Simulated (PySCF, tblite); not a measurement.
# C2H6Al2Cl3F: geometry, infrared bands and NMR shifts

Aim: predict the infrared bands and NMR shifts of C2H6Al2Cl3F (`[F][Al@H-]1[Cl+][Al@H-]([CH2]CCl)[Cl+]1`).

Programs: tblite 0.8.0 and PySCF 2.14.0, with density-fitted response routines of our own. Each step states its level of theory. These are calculated values for one molecule in the gas phase, unless marked as measured. Atoms are numbered from 0 throughout.

## Step 1: Starting geometry

14 atoms, charge 0, multiplicity 1; geometry from: force field or distance geometry start.

Bonds of the start (Å): F0–Al1 1.81, Al1–Cl2 2.20, Cl2–Al3 2.24, Al3–C4 2.00, C4–C5 1.53, C5–Cl6 1.75, Al3–Cl7 2.19, Cl7–Al1 2.21, Al1–H8 1.58, Al3–H9 1.59, C4–H10 1.12, C4–H11 1.11, C5–H12 1.12, C5–H13 1.11.

## Step 2: Relaxing the molecule with GFN2-xTB

The job: settings as JSON, then the geometry in Å.

```
{"job": {"kind": "relax", "xc": "GFN2-xTB", "basis": "xTB"}, "charge": 0, "multiplicity": 1}
F      4.197400     0.816800     2.402100
Al     2.915400     0.087300     1.355500
Cl     0.925900    -0.020700     2.291400
Al     0.082000     0.927600     0.444900
C     -0.880500    -0.440700    -0.649000
C     -2.318400    -0.421800    -0.136600
Cl    -3.389300    -1.536000    -0.949800
Cl     2.110100     1.428900    -0.207000
H      3.393100    -1.277600     0.709100
H     -0.851200     2.181900     0.730000
H     -0.828900    -0.184900    -1.737600
H     -0.441400    -1.459200    -0.546500
H     -2.694700     0.628600    -0.095300
H     -2.220300    -0.730500     0.926700
```

The run is started by

```console
$ OMP_NUM_THREADS=1 python probes_run.py task.json out
```

One launch serves the whole session: the jobs run in the order shown.

**Question.** This job is followed by: GFN2-xTB harmonic vibrations, gas phase; GIAO PBE0/pcSseg-1 NMR shielding, non-relativistic, gas phase. Predict these results of the whole session: strongest single infrared mode (GFN2-xTB); zero-point energy (GFN2-xTB); 13C shifts against TMS (PBE0/pcSseg-1); 1H shifts against TMS (PBE0/pcSseg-1, means over atoms taken as alike); 19F shifts against CFCl3 (PBE0/pcSseg-1); 27Al shifts against AlH4- (PBE0/pcSseg-1); 35Cl shifts against HCl (PBE0/pcSseg-1, means over atoms taken as alike).

The runs gave:

```
                                                                quantity                       value
                               strongest single infrared mode (GFN2-xTB)        620 cm⁻¹, 477 km/mol
                                            zero-point energy (GFN2-xTB)               46.4 kcal/mol
                                  13C shifts against TMS (PBE0/pcSseg-1)              50.8, 21.4 ppm
  1H shifts against TMS (PBE0/pcSseg-1, means over atoms taken as alike)  4.43, 4.13, 3.62, 1.29 ppm
                                19F shifts against CFCl3 (PBE0/pcSseg-1)                  -170.1 ppm
                               27Al shifts against AlH4- (PBE0/pcSseg-1)              79.3, 25.7 ppm
35Cl shifts against HCl (PBE0/pcSseg-1, means over atoms taken as alike)                 164, 58 ppm
```

In words: The optimisation took 131 steps and gained 0.582 eV; among the close pairs (by a distance rule), F0–Al1 changed most, from 1.809 to 1.645 Å. No mode is imaginary among the 36: a minimum at this level. The strongest single mode, at 620 cm⁻¹, is carried by H9, H8, H10, H11. GFN2-xTB is a fitted tight-binding method: band positions and strengths are rough. Its intensities can rank the bands wrongly. At PBE0/pcSseg-1: The largest span, 512 ppm, is at Cl6, where the paramagnetic term is -358 ppm.

Wall time with 14 atoms in the input: PBE0/pcSseg-1 NMR shielding in PySCF, 65 s, on one thread of Arm Neoverse V1. Time covers all that its run computed. The hosts were shared, so times are rough.
